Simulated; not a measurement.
# ClGaH4O3: two geometries relaxed, part 2 of 2

Are the two ends of the reaction (exchange4) separate minima, and which lies lower? Each is relaxed from a guess. Meant to form: Ga1–O6, H5–Cl2; to break: Ga1–Cl2, H5–O6. The start is a guess near the saddle point, from which both ends are pulled out.

RKS B3LYP/def2-SVP.

**4. A restrained relaxation towards end B**

Springs on the bonds that form and break draw the guess towards this end; the thresholds are loose.

input.yaml reads:

```yaml
crystal:
  periodic: [false, false, false]
  atoms:
    - { symbol: Ga, position_ang: [-0.4636, 0.1574, 0.1083] }
    - { symbol: Cl, position_ang: [1.5361, 1.7681, -0.3848] }
    - { symbol: O, position_ang: [-1.7704, 0.4041, -1.0105] }
    - { symbol: O, position_ang: [-0.7456, -0.2198, 1.7877] }
    - { symbol: H, position_ang: [1.7821, 0.0374, -0.5378] }
    - { symbol: O, position_ang: [1.2425, -1.1087, -0.446] }
    - { symbol: H, position_ang: [-1.572, 0.6193, -1.9204] }
    - { symbol: H, position_ang: [-1.6515, -0.127, 2.0845] }
    - { symbol: H, position_ang: [1.6423, -1.5309, 0.3191] }
basis:
  gaussian: { orbitals: def2-SVP }
hamiltonian:
  xc: b3lyp
relax:
  f_tol: 0.15
  max_steps: 25
  restrain:
    - { distance: [0, 5], at: 1.88, k: 30.0 }
    - { distance: [4, 1], at: 1.33, k: 30.0 }
    - { distance: [0, 1], at: 3.54, k: 30.0 }
    - { distance: [4, 5], at: 2.27, k: 30.0 }
```

The run is started by

```console
> dft run input.yaml --threads 2 --pin off --max-ram 3072MiB --backend cpu --events-out ev --progress --plain --runs-dir out
```

What it wrote:

```text
Warning: RAYON_NUM_THREADS=2 ignored (pool sized by the plan → 2); use --threads N
The last accepted step is kept in <dir> (removed where the run ends without a failure and the disk answers)
Engine: dft, aarch64-unknown-linux-gnu
Functional definition: B3LYP
  parameter a0 = 0.2
  parameter ax = 0.72
  parameter ac = 0.81
  exchange = (1 - a0 - ax)*slater_x + ax*b88_x + a0*exact_x
  correlation = (1 - ac)*vwn_rpa_c + ac*lyp_c
1140 factors; integrals over basis functions are off by at most 4.4e-4 eV
mean field evaluation 1: about -71082.1100 eV, gradient 8.9e1 eV
mean field evaluation 2: about -71042.9118 eV, gradient 1.7e2 eV
mean field evaluation 4: about -71095.4969 eV, gradient 6.7e0 eV
mean field evaluation 8: about -71095.6069 eV, gradient 1.9e-1 eV
mean field evaluation 16: about -71095.6070 eV, gradient 2.5e-5 eV
mean field -71095.60697626 eV, -2612.7153660442 hartree, gradient 2.5e-5 eV, S^2 0.000000; 0 other end points of the search recorded, 0 dependent functions left out
the calculation of the forces begins
reference -71095.60722052 eV, -2612.7153750206 hartree; 38, 38 occupied and 74, 74 virtual orbitals, 1140 factors
relax step   1: F+E_penalty+E_count = -71095.60697626 eV  Δ(F+E_penalty+E_count) = +0.000e0 eV  max|allowed force component| = 3.583e0 eV/Å  E_restraint = 32.04314992 eV  max|allowed force component, restraints' pulls added| = 3.746e1 eV/Å  Δτ_max = 0.0000 Å  (26 SCF iters, accepted)
  distance Ga 0 - O 5 = 2.1957 Å
  distance H 4 - Cl 1 = 1.7548 Å
  distance Ga 0 - Cl 1 = 2.6146 Å
  distance H 4 - O 5 = 1.2701 Å
these checks for a lower state are left out or cut short: starts, cluster_reference, orbital_swaps, neighbouring_geometries, increment
1140 factors; integrals over basis functions are off by at most 3.9e-4 eV
mean field -71095.05013931 eV, -2612.6949026638 hartree, gradient 1.8e-5 eV, S^2 0.000000; 0 other end points of the search recorded, 0 dependent functions left out
the calculation of the forces begins
reference -71095.05038627 eV, -2612.6949117396 hartree; 38, 38 occupied and 74, 74 virtual orbitals, 1140 factors
relax step   2: F+E_penalty+E_count = -71095.05013931 eV  Δ(F+E_penalty+E_count) = +5.568e-1 eV  max|allowed force component| = 2.954e0 eV/Å  E_restraint = 15.08789678 eV  max|allowed force component, restraints' pulls added| = 2.717e1 eV/Å  Δτ_max = 0.1949 Å  (33 SCF iters, accepted)
  distance Ga 0 - O 5 = 2.0967 Å
  distance H 4 - Cl 1 = 1.5891 Å
  distance Ga 0 - Cl 1 = 2.9123 Å
  distance H 4 - O 5 = 1.5645 Å
these checks for a lower state are left out or cut short: starts, cluster_reference, orbital_swaps, neighbouring_geometries, increment
1140 factors; integrals over basis functions are off by at most 9.0e-4 eV
mean field -71095.17966089 eV, -2612.6996624941 hartree, gradient 7.1e-5 eV, S^2 0.000000; 0 other end points of the search recorded, 0 dependent functions left out
the calculation of the forces begins
reference -71095.17990996 eV, -2612.6996716473 hartree; 38, 38 occupied and 74, 74 virtual orbitals, 1140 factors
relax step   3: F+E_penalty+E_count = -71095.17966089 eV  Δ(F+E_penalty+E_count) = -1.295e-1 eV  max|allowed force component| = 2.822e0 eV/Å  E_restraint = 5.07559511 eV  max|allowed force component, restraints' pulls added| = 1.468e1 eV/Å  Δτ_max = 0.1949 Å  (31 SCF iters, accepted)
  distance Ga 0 - O 5 = 2.0027 Å
  distance H 4 - Cl 1 = 1.4301 Å
  distance Ga 0 - Cl 1 = 3.1356 Å
  distance H 4 - O 5 = 1.8831 Å
these checks for a lower state are left out or cut short: starts, cluster_reference, orbital_swaps, neighbouring_geometries, increment
1142 factors; integrals over basis functions are off by at most 3.2e-4 eV
mean field evaluation 32: about -71095.4593 eV, gradient 5.7e-1 eV
mean field -71095.46188893 eV, -2612.7100341832 hartree, gradient 6.4e-5 eV, S^2 0.000000; 0 other end points of the search recorded, 0 dependent functions left out
the calculation of the forces begins
reference -71095.46214047 eV, -2612.7100434272 hartree; 38, 38 occupied and 74, 74 virtual orbitals, 1142 factors
relax step   4: F+E_penalty+E_count = -71095.46188893 eV  Δ(F+E_penalty+E_count) = -2.822e-1 eV  max|allowed force component| = 1.711e0 eV/Å  E_restraint = 0.32388619 eV  max|allowed force component, restraints' pulls added| = 3.080e0 eV/Å  Δτ_max = 0.1947 Å  (29 SCF iters, accepted)
  distance Ga 0 - O 5 = 1.8793 Å
  distance H 4 - Cl 1 = 1.3097 Å
  distance Ga 0 - Cl 1 = 3.4169 Å
  distance H 4 - O 5 = 2.1924 Å
these checks for a lower state are left out or cut short: starts, cluster_reference, orbital_swaps, neighbouring_geometries, increment
1142 factors; integrals over basis functions are off by at most 3.4e-4 eV
mean field -71095.61431181 eV, -2612.7156356208 hartree, gradient 1.2e-5 eV, S^2 0.000000; 0 other end points of the search recorded, 0 dependent functions left out
the calculation of the forces begins
reference -71095.61456651 eV, -2612.7156449809 hartree; 38, 38 occupied and 74, 74 virtual orbitals, 1142 factors
relax step   5: F+E_penalty+E_count = -71095.61431181 eV  Δ(F+E_penalty+E_count) = -1.524e-1 eV  max|allowed force component| = 1.225e0 eV/Å  E_restraint = 0.02414769 eV  max|allowed force component, restraints' pulls added| = 9.904e-1 eV/Å  Δτ_max = 0.1942 Å  (29 SCF iters, accepted)
  distance Ga 0 - O 5 = 1.8456 Å
  distance H 4 - Cl 1 = 1.3122 Å
  distance Ga 0 - Cl 1 = 3.5308 Å
  distance H 4 - O 5 = 2.2655 Å
these checks for a lower state are left out or cut short: starts, cluster_reference, orbital_swaps, neighbouring_geometries, increment
1140 factors; integrals over basis functions are off by at most 1.3e-3 eV
mean field -71095.64271803 eV, -2612.7166795303 hartree, gradient 1.1e-5 eV, S^2 0.000000; 0 other end points of the search recorded, 0 dependent functions left out
the calculation of the forces begins
reference -71095.64297300 eV, -2612.7166889001 hartree; 38, 38 occupied and 74, 74 virtual orbitals, 1140 factors
relax step   6: F+E_penalty+E_count = -71095.64271803 eV  Δ(F+E_penalty+E_count) = -2.841e-2 eV  max|allowed force component| = 1.084e0 eV/Å  E_restraint = 0.01875192 eV  max|allowed force component, restraints' pulls added| = 2.312e-1 eV/Å  Δτ_max = 0.2000 Å  (30 SCF iters, accepted)
  distance Ga 0 - O 5 = 1.8476 Å
  distance H 4 - Cl 1 = 1.3176 Å
  distance Ga 0 - Cl 1 = 3.5350 Å
  distance H 4 - O 5 = 2.2658 Å
these checks for a lower state are left out or cut short: starts, cluster_reference, orbital_swaps, neighbouring_geometries, increment
1141 factors; integrals over basis functions are off by at most 1.2e-3 eV
mean field -71095.68147318 eV, -2612.7181037555 hartree, gradient 2.0e-5 eV, S^2 0.000000; 0 other end points of the search recorded, 0 dependent functions left out
the calculation of the forces begins
reference -71095.68172750 eV, -2612.7181131017 hartree; 38, 38 occupied and 74, 74 virtual orbitals, 1141 factors
relax step   7: F+E_penalty+E_count = -71095.68147318 eV  Δ(F+E_penalty+E_count) = -3.876e-2 eV  max|allowed force component| = 8.286e-1 eV/Å  E_restraint = 0.02048648 eV  max|allowed force component, restraints' pulls added| = 9.990e-2 eV/Å  Δτ_max = 0.1730 Å  (29 SCF iters, accepted)
  distance Ga 0 - O 5 = 1.8472 Å
  distance H 4 - Cl 1 = 1.3148 Å
  distance Ga 0 - Cl 1 = 3.5391 Å
  distance H 4 - O 5 = 2.2625 Å
1141 factors; integrals over basis functions are off by at most 1.2e-3 eV
mean field evaluation 64: about -71095.6787 eV, gradient 1.1e0 eV
mean field -71095.68147318 eV, -2612.7181037555 hartree, gradient 2.0e-5 eV, S^2 0.000000; 1 other end points of the search recorded, 0 dependent functions left out
the calculation of the forces begins
reference -71095.68172750 eV, -2612.7181131017 hartree; 38, 38 occupied and 74, 74 virtual orbitals, 1141 factors
Total energy: -71095.68172750 eV, -2612.7181131017 hartree
Atom 0 at    -0.571890    -0.341410     0.178756 Å, force     0.828626    -0.357245    -0.331729 eV/Å
Atom 1 at     1.940287     2.034867    -0.574669 Å, force     0.018982    -0.499620    -0.064567 eV/Å
Atom 2 at    -1.706769     0.427258    -0.950853 Å, force    -0.032078     0.016783    -0.029600 eV/Å
Atom 3 at    -0.923603    -0.443372     1.919980 Å, force     0.016946    -0.022338    -0.000627 eV/Å
Atom 4 at     2.107603     0.745076    -0.767446 Å, force    -0.164367     0.269348     0.140708 eV/Å
Atom 5 at     0.966466    -1.175984    -0.411968 Å, force    -0.717684     0.535572     0.316125 eV/Å
Atom 6 at    -1.395333     0.476594    -1.864449 Å, force     0.018133    -0.020386     0.028410 eV/Å
Atom 7 at    -1.742773     0.003863     2.170326 Å, force    -0.008159     0.015527     0.005761 eV/Å
Atom 8 at     1.325912    -1.726991     0.300424 Å, force     0.039603     0.062360    -0.064482 eV/Å
Dipole moment:    -0.047654    -0.221728    -0.030685 e Å
```

Run time: 21 s. Hardware: 2 threads of Arm Neoverse V2, shared host; peak memory 0.28 GiB.

Step by step:

```
step  energy from step 1 (eV)  largest force component (eV/Å)
   1                   0.0000                          3.5828
   2                   0.5568                          2.9536
   3                   0.4273                          2.8225
   4                   0.1451                          1.7113
   5                  -0.0073                          1.2254
   6                  -0.0357                          1.0842
   7                  -0.0745                          0.8286
```

Step 1 is the start. Energies and forces in the table leave out the springs, which the log lists apart; the run stops on the force with the springs' pull added.

After: Bond lengths: Ga1–O3 1.776 Å, Ga1–O4 1.779 Å, Cl2–H5 1.315 Å, Ga1–O6 1.847 Å, O3–H7 0.966 Å, O4–H8 0.966 Å, O6–H9 0.970 Å. Angles: Ga1–O3–H7 114.7°, O3–Ga1–O4 121.4°, O3–Ga1–O6 121.6°, O4–Ga1–O6 116.9°, Ga1–O4–H8 113.2°, Ga1–O6–H9 109.3°.

Pairs that crossed the distance rule for bonds on the way: came closer Cl2–H5; moved apart Ga1–Cl2.

**5. Relaxing end B**

It starts where the restrained run ended.

input.yaml reads:

```yaml
crystal:
  periodic: [false, false, false]
  atoms:
    - { symbol: Ga, position_ang: [-0.57189, -0.34141, 0.178756] }
    - { symbol: Cl, position_ang: [1.940287, 2.034867, -0.574669] }
    - { symbol: O, position_ang: [-1.706769, 0.427258, -0.950853] }
    - { symbol: O, position_ang: [-0.923603, -0.443372, 1.91998] }
    - { symbol: H, position_ang: [2.107603, 0.745076, -0.767446] }
    - { symbol: O, position_ang: [0.966466, -1.175984, -0.411968] }
    - { symbol: H, position_ang: [-1.395333, 0.476594, -1.864449] }
    - { symbol: H, position_ang: [-1.742773, 0.003863, 2.170326] }
    - { symbol: H, position_ang: [1.325912, -1.726991, 0.300424] }
basis:
  gaussian: { orbitals: def2-SVP }
hamiltonian:
  xc: b3lyp
relax:
  f_tol: 0.03
  max_steps: 50
```

The run is started by

```console
> dft run input.yaml --threads 2 --pin off --max-ram 3072MiB --backend cpu --events-out ev --progress --plain --runs-dir out
```

What it wrote, cut to the lines that bear on the results:

```text
Warning: RAYON_NUM_THREADS=2 ignored (pool sized by the plan → 2); use --threads N
[...]
Functional definition: B3LYP
[...]
1142 factors; integrals over basis functions are off by at most 3.4e-4 eV
[...]
mean field -71095.68145858 eV, -2612.7181032190 hartree, gradient 1.6e-5 eV, S^2 0.000000; 0 other end points of the search recorded, 0 dependent functions left out
[...]
reference -71095.68171330 eV, -2612.7181125798 hartree; 38, 38 occupied and 74, 74 virtual orbitals, 1142 factors
relax step   1: F+E_penalty+E_count = -71095.68145858 eV  Δ(F+E_penalty+E_count) = +0.000e0 eV  max|allowed force component| = 8.284e-1 eV/Å  Δτ_max = 0.0000 Å  (26 SCF iters, accepted)
[...]
relax step   4: F+E_penalty+E_count = -71095.80417250 eV  Δ(F+E_penalty+E_count) = -7.451e-3 eV  max|allowed force component| = 1.942e-1 eV/Å  Δτ_max = 0.1068 Å  (25 SCF iters, accepted)
[...]
relax step  10: F+E_penalty+E_count = -71095.83204124 eV  Δ(F+E_penalty+E_count) = -9.248e-3 eV  max|allowed force component| = 2.565e-1 eV/Å  Δτ_max = 0.0605 Å  (28 SCF iters, accepted)
[...]
relax step  13: F+E_penalty+E_count = -71096.42205915 eV  Δ(F+E_penalty+E_count) = -4.166e-1 eV  max|allowed force component| = 1.164e0 eV/Å  Δτ_max = 0.1761 Å  (30 SCF iters, accepted)
[...]
relax step  14: F+E_penalty+E_count = -71096.47486876 eV  Δ(F+E_penalty+E_count) = -5.281e-2 eV  max|allowed force component| = 3.397e0 eV/Å  Δτ_max = 0.1910 Å  (29 SCF iters, accepted)
[...]
relax step  15: F+E_penalty+E_count = -71096.78221922 eV  Δ(F+E_penalty+E_count) = -3.074e-1 eV  max|allowed force component| = 1.199e0 eV/Å  Δτ_max = 0.2000 Å  (28 SCF iters, accepted)
[...]
1144 factors; integrals over basis functions are off by at most 1.1e-3 eV
mean field -71096.72692555 eV, -2612.7565234216 hartree, gradient 2.0e-5 eV, S^2 0.000000; 0 other end points of the search recorded, 0 dependent functions left out
[...]
reference -71096.72717261 eV, -2612.7565325010 hartree; 38, 38 occupied and 74, 74 virtual orbitals, 1144 factors
```

**6. The output, continued: end point B relaxed**

Output, continued, cut to the lines that bear on the results:

```text
relax step  16: F+E_penalty+E_count = -71096.72692555 eV  Δ(F+E_penalty+E_count) = +5.529e-2 eV  max|allowed force component| = 1.738e0 eV/Å  Δτ_max = 0.1955 Å  (29 SCF iters, rejected (line search))
[...]
relax step  18: F+E_penalty+E_count = -71096.85182219 eV  Δ(F+E_penalty+E_count) = -1.222e-2 eV  max|allowed force component| = 1.237e0 eV/Å  Δτ_max = 0.0980 Å  (28 SCF iters, accepted)
[...]
relax step  20: F+E_penalty+E_count = -71096.90842289 eV  Δ(F+E_penalty+E_count) = -1.977e-2 eV  max|allowed force component| = 4.760e-1 eV/Å  Δτ_max = 0.1004 Å  (28 SCF iters, accepted)
[...]
relax step  22: F+E_penalty+E_count = -71096.92671249 eV  Δ(F+E_penalty+E_count) = -6.110e-3 eV  max|allowed force component| = 2.730e-1 eV/Å  Δτ_max = 0.0588 Å  (25 SCF iters, accepted)
[...]
Total energy: -71096.93529617 eV, -2612.7641809005 hartree
Atom 0 at    -0.292572     0.456117    -0.046277 Å, force    -0.011184     0.004830    -0.006490 eV/Å
Atom 1 at     1.027248     2.176184    -0.331667 Å, force     0.005350    -0.002443    -0.000644 eV/Å
Atom 2 at    -1.682951     0.216011    -1.147995 Å, force     0.002252    -0.001432     0.006371 eV/Å
Atom 3 at    -0.391687    -0.281733     1.605461 Å, force     0.011481    -0.001550     0.001167 eV/Å
Atom 4 at     2.050537    -0.608078    -0.361774 Å, force     0.009450     0.002364     0.002636 eV/Å
Atom 5 at     1.175496    -1.029131    -0.344923 Å, force    -0.019586     0.017317    -0.003410 eV/Å
Atom 6 at    -1.670485     0.795903    -1.919854 Å, force    -0.001275    -0.000263    -0.006106 eV/Å
Atom 7 at    -1.274373    -0.328800     1.991928 Å, force    -0.000423    -0.003009    -0.005660 eV/Å
Atom 8 at     1.058687    -1.396572     0.555201 Å, force     0.003936    -0.015815     0.012136 eV/Å
Dipole moment:     0.281658    -0.345723     0.022763 e Å
```

Run time: 69 s. Hardware: 2 threads of Arm Neoverse V2, shared host; peak memory 0.28 GiB.

Step by step:

| step | energy from step 1 (eV) | largest force component (eV/Å) |
| --- | --- | --- |
| 1 | 0.0000 | 0.8284 |
| 2 | -0.0854 | 0.2082 |
| 3 | -0.1153 | 0.2675 |
| 4 | -0.1227 | 0.1942 |
| 5 | -0.1295 | 0.1985 |
| 6 | -0.1346 | 0.1186 |
| 7 | -0.1384 | 0.1253 |
| 8 | -0.1413 | 0.1691 |
| 9x | -0.1390 | 0.6652 |
| 10 | -0.1506 | 0.2565 |
| 11 | -0.1803 | 0.8295 |
| 12 | -0.3240 | 1.6796 |
| 13 | -0.7406 | 1.1645 |
| 14 | -0.7934 | 3.3972 |
| 15 | -1.1008 | 1.1994 |
| 16x | -1.0455 | 1.7384 |
| 17 | -1.1581 | 0.5558 |
| 18 | -1.1704 | 1.2369 |
| 19 | -1.2072 | 0.5621 |
| 20 | -1.2270 | 0.4760 |
| 21 | -1.2391 | 0.3316 |
| 22 | -1.2453 | 0.2730 |
| 23 | -1.2506 | 0.0864 |
| 24 | -1.2525 | 0.0645 |
| 25 | -1.2533 | 0.0564 |
| 26 | -1.2536 | 0.0196 |

Step 1 is the start. 2 steps were tried and not accepted (marked x).

After: Bond lengths: Ga1–Cl2 2.187 Å, Ga1–O3 1.790 Å, Ga1–O4 1.812 Å, Ga1–O6 2.110 Å, H5–O6 0.971 Å, O3–H7 0.966 Å, O4–H8 0.965 Å, O6–H9 0.979 Å. Angles: Cl2–Ga1–O3 119.6°, Cl2–Ga1–O4 118.2°, Cl2–Ga1–O6 96.6°, O3–Ga1–O4 117.6°, O3–Ga1–O6 111.0°, O4–Ga1–O6 83.1°, Ga1–O3–H7 113.7°, Ga1–O4–H8 115.8°, Ga1–O6–H5 108.9°, Ga1–O6–H9 92.9°, H5–O6–H9 106.6°.

Pairs that crossed the distance rule for bonds on the way: came closer Ga1–Cl2, H5–O6; moved apart Cl2–H5.

**7. Results**

This closing draws on all 2 parts.

| quantity | value |
| --- | --- |
| end A | 10 moves, 0.588 eV lower |
| end B | 23 moves, 1.254 eV lower |
| largest difference between the ends | 0.04 Å |
| end B relative to end A | -0.001 eV |

**Reading.** Both starts fell into the same minimum (no atom differs by more than 0.04 Å), so from this start no second minimum was found and no band was run; another arrangement could still be one.
